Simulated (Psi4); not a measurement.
# BH2SOF (SMILES OB(F)S), step by step

We compute a structure relaxation (singlet BH2SOF, PBE0-D4/cc-pVDZ), then the energy (doublet BH2SOF+, UPBE0-D4/cc-pVDZ), then a structure relaxation (doublet BH2SOF+, UPBE0-D4/cc-pVDZ), then a single-point energy (singlet BH2SOF, PBE0-D4/cc-pVDZ) of BFH2OS. 

The calculation is run with Psi4 1.11.

### 1 The molecule

BH2SOF has 6 atoms, charge 0, and is taken as a singlet. SMILES: `OB(F)S`. The coordinates come from a GFN2-xTB relaxation. This is one conformer, not always the lowest. The run starts from this shape.

Bond lengths: O1–B2 1.328 Å, B2–F3 1.342 Å, B2–S4 1.799 Å, O1–H5 0.958 Å, S4–H6 1.328 Å. Angles: O1–B2–F3 120.2°, O1–B2–S4 120.8°, F3–B2–S4 119.1°, B2–O1–H5 117.8°, B2–S4–H6 95.8°.

### 2 A structure relaxation at PBE0-D4/cc-pVDZ (density fitting) (run 1)

The input, calc.inp:

```
memory 1600 MB

molecule geom {
  0 1
  O
  B 1 R2
  F 2 R3 1 A3
  S 2 R4 1 A4 3 D4
  H 1 R5 2 A5 3 D5
  H 4 R6 2 A6 1 D6

  R2 = 1.328192
  R3 = 1.341588
  A3 = 120.15587
  R4 = 1.799012
  A4 = 120.76356
  D4 = -179.97936
  R5 = 0.958156
  A5 = 117.79494
  D5 = 0.07711
  R6 = 1.327539
  A6 = 95.78495
  D6 = -179.93767
}


result, w = opt("pbe0-d4/cc-pVDZ", return_wfn=True)
```

Launch:

```
$ psi4 -n 1 calc.inp calc.out
```

calc.out:

```text
Psi4 1.11 release

gradient() will perform analytic gradient computation.

   => Loading Basis Set <=

    Name: CC-PVDZ
    Role: ORBITAL
    Keyword: BASIS

   => PBE0-D4(BJ,EEQ)ATM: Empirical Dispersion <=

        a1 =       0.400856
        a2 =       5.029288
       alp =      16.000000
        s6 =       1.000000
        s8 =       1.200655
        s9 =       1.000000
        ga =       3.000000
        gc =       2.000000
        wf =       6.000000

         ---------------------------------------------------------
                                   SCF
                              RKS Reference
                        1 Threads,   1525 MiB Core
         ---------------------------------------------------------

  ==> Geometry <==

    Molecular point group: c1
    Full point group: C1

    Geometry (in Angstrom), charge = 0, multiplicity = 1:

       Center              X                  Y                   Z               Mass
    ------------   -----------------  -----------------  -----------------  -----------------
         O            0.000223324113    -0.344100378271    -1.594865678586    15.994914619570
         B            0.000223324113    -0.344100378271    -0.266673678586    11.009305360000
         F            0.000223324113    -1.504120512633     0.407278582052    18.998403162730
         S           -0.000333551930     1.201764234014     0.653514599168    31.972071174400
         H           -0.000917403561    -1.191705641073    -2.041661982899     1.007825032230
         H            0.001305219925     0.641172172675     1.856882228661     1.007825032230

  Running in c1 symmetry.

  Rotational constants: A =      0.33932  B =      0.15260  C =      0.10526 [cm^-1]
  Rotational constants: A =  10172.41942  B =   4574.88394  C =   3155.67122 [MHz]
  Nuclear repulsion =  147.245706283910010

  Charge       = 0
  Multiplicity = 1
  Electrons    = 40
  Nalpha       = 20
  Nbeta        = 20

  ==> Algorithm <==

  SCF Algorithm Type is DF.
  DIIS enabled.
  MOM disabled.
  Fractional occupation disabled.
  Guess Type is SAD.
  Energy threshold   = 1.00e-08
  Density threshold  = 1.00e-08
  Integral threshold = 1.00e-12

  ==> Primary Basis <==

  Basis Set: CC-PVDZ
    Blend: CC-PVDZ
    Number of shells: 32
    Number of basis functions: 70
    Number of Cartesian functions: 74
    Spherical Harmonics?: true
    Max angular momentum: 2

  ==> DFT Potential <==

   => LibXC <=

    Version 7.1.2

   => Composite Functional: PBE0-D4BJEEQATM <=

    PBE0-d4bjeeqatm Hyb-GGA Exchange-Correlation Functional

    Deriv               =              1
    GGA                 =           TRUE
    Meta                =          FALSE

    Exchange Hybrid     =           TRUE
    MP2 Hybrid          =          FALSE

   => Exchange Functionals <=

    0.7500   Perdew, Burke & Ernzerhof

   => Exact (HF) Exchange <=

    0.2500               HF

   => Correlation Functionals <=

    1.0000   Perdew, Burke & Ernzerhof

   => LibXC Density Thresholds  <==

    XC_HYB_GGA_XC_PBEH:  1.00E-15

   => Molecular Quadrature <=

    Radial Scheme          =       TREUTLER
    Pruning Scheme         =           NONE
    Nuclear Scheme         =       TREUTLER

    Blocking Scheme        =         OCTREE
    BS radius alpha        =              1
    Pruning alpha          =              1
    Radial Points          =             75
    Spherical Points       =            302
    Total Points           =         129512
    Total Blocks           =           1059
    Max Points             =            256
    Max Functions          =             70
    Weights Tolerance      =       1.00E-15

   => Loading Basis Set <=

    Name: (CC-PVDZ AUX)
    Role: JKFIT
    Keyword: DF_BASIS_SCF

  ==> Integral Setup <==

  DFHelper Memory: AOs need 0.015 GiB; user supplied 0.893 GiB.
  SCF_SUBTYPE=INCORE selected. In-core MEM_DF algorithm will be used.
  Using in-core AOs.

  ==> MemDFJK: Density-Fitted J/K Matrices <==

    J tasked:                   Yes
    K tasked:                   Yes
    wK tasked:                   No
    Memory [MiB]:               914
    Algorithm:                 Core
    Schwarz Cutoff:           1E-12
    Mask sparsity (%):       0.0000
    Fitting Condition:        1E-10

   => Auxiliary Basis Set <=

  Basis Set: (CC-PVDZ AUX)
    Blend: CC-PVDZ-JKFIT
    Number of shells: 126
    Number of basis functions: 368
    Number of Cartesian functions: 423
    Spherical Harmonics?: true
    Max angular momentum: 3

  Cached 100.0% of DFT collocation blocks in 0.225 [GiB].

  Minimum eigenvalue in the overlap matrix is 1.0882688933E-02.
  Reciprocal condition number of the overlap matrix is 2.7239747878E-03.
    Using symmetric orthogonalization.

  ==> Pre-Iterations <==

  SCF Guess: Superposition of Atomic Densities via on-the-fly atomic UHF (no occupation information).

   -------------------------
    Irrep   Nso     Nmo
   -------------------------
     A         70      70
   -------------------------
    Total      70      70
   -------------------------

  ==> Iterations <==

                           Total Energy        Delta E     RMS |[F,P]|

[... 3 lines left out ...]
   @DF-RKS iter   3:  -599.11701220902341   -2.56793e-01   1.37620e-03 DIIS/ADIIS
[... 3 lines left out ...]
   @DF-RKS iter   7:  -599.12113652081041   -1.00730e-06   4.44622e-06 DIIS
[... 3 lines left out ...]
   @DF-RKS iter  11:  -599.12113658266560   -1.38698e-11   5.77568e-09 DIIS
[... 38 lines left out ...]
    Nuclear Repulsion Energy =            147.2457062839100104
[... 3 lines left out ...]
    Empirical Dispersion Energy =          -0.0030425309651976
[... 17 lines left out ...]
 Dipole Y            :         -1.8342280            1.2610232           -0.5732048
[... 127 lines left out ...]
	Measures of convergence in internal coordinates in au.
[... 143 lines left out ...]
                           Total Energy        Delta E     RMS |[F,P]|
[... 4 lines left out ...]
   @DF-RKS iter   3:  -599.12262395372625   -9.81719e-05   4.95132e-05 DIIS
[... 3 lines left out ...]
   @DF-RKS iter   7:  -599.12262866138792   -1.05183e-09   1.97552e-07 DIIS
[... 3 lines left out ...]
  Energy and wave function converged.
[... 17 lines left out ...]
    One-Electron Energy =               -1118.3444020263400489
[... 3 lines left out ...]
    VV10 Nonlocal Energy =                  0.0000000000000000
[... 17 lines left out ...]
 Dipole Z            :          0.1383469           -0.2892931           -0.1509463
[... 100 lines left out ...]
	   Step    Total Energy     Delta E     Max Force     RMS Force      Max Disp      RMS Disp
[... 109 lines left out ...]
   @DF-RKS iter   0:  -599.11646306722639   -5.99116e+02   3.70317e-04
[... 3 lines left out ...]
   @DF-RKS iter   4:  -599.12277376282702   -1.80817e-07   3.76327e-06 DIIS
[... 3 lines left out ...]
   @DF-RKS iter   8:  -599.12277380395130   -1.51203e-11   2.13304e-08 DIIS
[... 14 lines left out ...]
  @DF-RKS Final Energy:  -599.12277380395165
[... 6 lines left out ...]
    DFT Exchange-Correlation Energy =     -37.2983337140647890
[... 17 lines left out ...]
 Dipole X            :          0.0051056           -0.0037169            0.0013887
[... 95 lines left out ...]
	                                 ==> Convergence Check <==
[... 94 lines left out ...]
    Weights Tolerance      =       1.00E-15
[... 40 lines left out ...]
   @DF-RKS iter   2:  -599.12278002533515    1.31630e-06   5.35869e-05 DIIS
[... 3 lines left out ...]
   @DF-RKS iter   6:  -599.12278545354980   -8.65498e-10   1.57686e-07 DIIS
[... 3 lines left out ...]
  Energy and wave function converged.
[... 17 lines left out ...]
    One-Electron Energy =               -1117.9813948650632938
[... 3 lines left out ...]
    VV10 Nonlocal Energy =                  0.0000000000000000
[... 17 lines left out ...]
 Dipole Z            :          0.1587904           -0.2598268           -0.1010364
[... 100 lines left out ...]
	   Step    Total Energy     Delta E     Max Force     RMS Force      Max Disp      RMS Disp
[... 109 lines left out ...]
   @DF-RKS iter   0:  -599.12316241547103   -5.99123e+02   3.09820e-04
[... 3 lines left out ...]
   @DF-RKS iter   4:  -599.12278308102054   -2.96191e-07   2.08148e-06 DIIS
[... 3 lines left out ...]
   @DF-RKS iter   8:  -599.12278309295607   -2.61480e-12   1.22280e-08 DIIS
[... 14 lines left out ...]
  @DF-RKS Final Energy:  -599.12278309295652
[... 6 lines left out ...]
    DFT Exchange-Correlation Energy =     -37.2989134898725538
[... 17 lines left out ...]
 Dipole X            :          0.0235815           -0.0164819            0.0070996
[... 95 lines left out ...]
	                                 ==> Convergence Check <==
[... 94 lines left out ...]
    Weights Tolerance      =       1.00E-15
[... 23 lines left out ...]
   @DF-RKS iter   2:  -599.12278912408385   -8.22916e-07   2.02095e-05 DIIS
[... 3 lines left out ...]
   @DF-RKS iter   6:  -599.12278995673796   -2.87628e-10   1.41414e-07 DIIS
[... 30 lines left out ...]
    Final Occupation by Irrep:
[... 11 lines left out ...]
    Two-Electron Energy =                 410.1925026954587565
[... 3 lines left out ...]
    Total Energy =                       -599.1227899567741133
[... 1 line left out ...]
Computation Completed

Properties will be evaluated at   0.000000,   0.000000,   0.000000 [a0]

Properties computed using the SCF density matrix

 Multipole Moments:

 ------------------------------------------------------------------------------------
     Multipole            Electronic (a.u.)      Nuclear  (a.u.)        Total (a.u.)
 ------------------------------------------------------------------------------------

 L = 1.  Multiply by 2.5417464519 to convert [e a0] to [Debye]
 Dipole X            :         -0.0001425            0.0000891           -0.0000533
 Dipole Y            :         -1.8390093            1.2539863           -0.5850230
 Dipole Z            :          0.1608235           -0.2588214           -0.0979979
 Magnitude           :                                                    0.5931741

 ------------------------------------------------------------------------------------

	total time  =          2 seconds =       0.03 minutes

         ------------------------------------------------------------
                                   SCF GRAD
         ------------------------------------------------------------

  ==> Geometry <==

    Molecular point group: c1
    Full point group: C1

    Geometry (in Angstrom), charge = 0, multiplicity = 1:

       Center              X                  Y                   Z               Mass
    ------------   -----------------  -----------------  -----------------  -----------------
         O           -0.000042485194    -0.361373391598    -1.598049057604    15.994914619570
         B           -0.000042485194    -0.361373391598    -0.247536668099    11.009305360000
         F           -0.000042485194    -1.520144508431     0.439576342155    18.998403162730
         S            0.000060889768     1.227193654939     0.626495675288    31.972071174400
         H           -0.000115460855    -1.259233295702    -1.953819516790     1.007825032230
         H            0.000123059785     0.666870471665     1.858815041215     1.007825032230

  Nuclear repulsion =  146.008500615513810

   => Molecular Quadrature <=

    Radial Scheme          =       TREUTLER
    Pruning Scheme         =           NONE
    Nuclear Scheme         =       TREUTLER

    Blocking Scheme        =         OCTREE
    BS radius alpha        =              1
    Pruning alpha          =              1
    Radial Points          =             75
    Spherical Points       =            302
    Total Points           =         129582
    Total Blocks           =           1055
    Max Points             =            254
    Max Functions          =             70
    Weights Tolerance      =       1.00E-15

  -Total Gradient:
     Atom            X                  Y                   Z
    ------   -----------------  -----------------  -----------------
       1        0.000003277538     0.000064045118    -0.000005749070
       2       -0.000006492069     0.000019103176    -0.000118781645
       3        0.000002175467     0.000057041273    -0.000027520193
       4        0.000001119059     0.000036422570     0.000026714784
       5       -0.000000556250     0.000030089503    -0.000041959349
       6        0.000000394520     0.000018424062    -0.000043009294

	total time  =          1 seconds =       0.02 minutes

    			-----------------------------------------

    			 OPTKING 3.0: for geometry optimizations

    			        with contributions from

    			-----------------------------------------

	                            ===> Fragment 1 <==

	 Z (Atomic Numbers)          Masses                          Geom
	       8.000000            15.994915         -0.00008029 -0.68289674 -3.01987505
	       5.000000            11.009305         -0.00008029 -0.68289674 -0.46777651
	       9.000000            18.998403         -0.00008029 -2.87265679  0.83067890
	      16.000000            31.972071          0.00011506  2.31905991  1.18390525
	       1.000000             1.007825         -0.00021819 -2.37960606 -3.69218379
	       1.000000             1.007825          0.00023255  1.26020255  3.51265135

	 - Coordinate -           - BOHR/RAD -       - ANG/DEG -
	 R(1,2)           =         2.552099           1.350512
	 R(1,5)           =         1.825054           0.965777
	 R(2,3)           =         2.545788           1.347173
[... 10 lines of this table left out ...]
	 D(4,2,1,5)       =        -3.141576        -179.999072

	        --- Internal Coordinate Step in ANG or DEG, aJ/ANG or AJ/DEG ---
	-------------------------------------------------------------------------------
	           Coordinate      Previous         Force          Change          New
	           ----------      --------        ------          ------        ------
	               R(1,2)       1.35051        0.00026        0.00005       1.35056
	               R(1,5)       0.96578       -0.00017       -0.00002       0.96576
	               R(2,3)       1.34717        0.00010       -0.00000       1.34717
[... 10 lines of this table left out ...]
	           D(4,2,1,5)    -179.99907        0.00000        0.00173    -179.99734
	-------------------------------------------------------------------------------

	                                 ==> Convergence Check <==

	Measures of convergence in internal coordinates in au.

	Criteria marked as inactive (o), active & met (*), and active & unmet ( ).

	----------------------------------------------------------------------------------------------
	   Step    Total Energy     Delta E     Max Force     RMS Force      Max Disp      RMS Disp
	----------------------------------------------------------------------------------------------
	  Convergence Criteria     1.00e-06 *    3.00e-04 *             o    1.20e-03 *             o
	----------------------------------------------------------------------------------------------
	     6    -599.12278996   -6.86e-06      6.18e-05 *    2.61e-05 o    3.21e-04 *    1.31e-04 o  ~
	----------------------------------------------------------------------------------------------

Next Geometry in Ang
	Fragment 1 (Ang)

	    O  -0.0000575923  -0.3613366218  -1.5979756006
	    B   0.0000034077  -0.3614882001  -0.2474151487
	    F  -0.0000393422  -1.5203965166   0.4394603012
	    S   0.0000725999   1.2271254182   0.6263997410
	    H  -0.0001320752  -1.2591213072  -1.9538869852
	    H   0.0000940351   0.6671567668   1.8588995085

    Final optimized geometry and variables:
    Molecular point group: c1
    Full point group: C1

    Geometry (in Angstrom), charge = 0, multiplicity = 1:

    O
    B             1          R2
    F             2          R3      1          A3
    S             2          R4      1          A4      3          D4
    H             1          R5      2          A5      3          D5
    H             4          R6      2          A6      1          D6

    A3        =  120.6665411554
    A4        =  118.8196670240
    A5        =  111.6155867863
    A6        =   94.3688532950
    D4        =  179.9962715146
    D5        =    0.0046568483
    D6        = -179.9958132543
    R2        =    1.3505123895
    R3        =    1.3471728880
    R4        =    1.8131403171
    R5        =    0.9657769061
    R6        =    1.3537256344

    Psi4 run time: 0:00:20.35

[set-up sections that repeat, and orbital energies of the middle runs, are left out above]
```

Standard output:

```text
Optimizer: Optimization complete!
```

Wall time 21 s (1 thread of Intel Xeon 6975P-C (Granite Rapids), shared host); peak memory 0.55 GiB.

Steps, from the record of the run:

```csv
step,energy from the first frame kept (eV),largest force (eV/Å)
0,0.0000,1.2596
1,-0.0406,0.3929
2,-0.0446,0.1347
3,-0.0449,0.0605
4,-0.0448,0.0683
5,-0.0450,0.0062
```

After the run. Bond lengths: O1–B2 1.351 Å, B2–F3 1.347 Å, B2–S4 1.813 Å, O1–H5 0.966 Å, S4–H6 1.354 Å. Angles: O1–B2–F3 120.7°, O1–B2–S4 118.8°, F3–B2–S4 120.5°, B2–O1–H5 111.6°, B2–S4–H6 94.4°.

### 3 The doublet cation: the energy at UPBE0-D4/cc-pVDZ (density fitting) (run 2)

The input, job.inp:

```
memory 1600 mb

molecule {
  1 2
  O
  B 1 r2
  F 2 r3 1 a3
  S 2 r4 3 a4 1 d4
  H 1 r5 2 a5 3 d5
  H 4 r6 2 a6 3 d6

  r2 = 1.350512
  r3 = 1.347173
  a3 = 120.66651
  r4 = 1.81314
  a4 = 120.5138
  d4 = -179.99616
  r5 = 0.965777
  a5 = 111.61562
  d5 = 0.00466
  r6 = 1.353725
  a6 = 94.36885
  d6 = 0.00039
  symmetry c1
}

set {
  basis cc-pVDZ
  reference uks
}

energy("pbe0-d4")
print_variables()
```

Launch:

```
$ psi4 job.inp job.out -n 1
```

job.out (excerpt; [...] marks lines left out):

```text
[...]
  Running in c1 symmetry.
[...]
  Nuclear repulsion =  146.008519037987270
[...]
  Multiplicity = 2
[...]
  Nalpha       = 20
  Nbeta        = 19
[...]
    Number of basis functions: 70
[...]
   @DF-UKS iter   1:  -598.60429242424220    2.85276e-02   8.51096e-03 ADIIS/DIIS
[...]
   @DF-UKS iter  11:  -598.74416336292370   -1.78713e-08   8.38831e-07 DIIS
[...]
   @S^2 Observed:                7.561183998E-01
[...]
  @DF-UKS Final Energy:  -598.74416336292370
   => Energetics <=
    Nuclear Repulsion Energy =            146.0085190379872699
    One-Electron Energy =               -1107.0665282130203195
    Two-Electron Energy =                 399.3547490688115431
    DFT Exchange-Correlation Energy =     -37.0382928320296756
    Empirical Dispersion Energy =          -0.0026104246726809
    VV10 Nonlocal Energy =                  0.0000000000000000
    Total Energy =                       -598.7441633629238140
[...]
```

It took 6.3 s on 1 thread of Intel Xeon 6975P-C (Granite Rapids), shared host; peak memory 0.49 GiB.

(Part 1 of 3 ends here.)
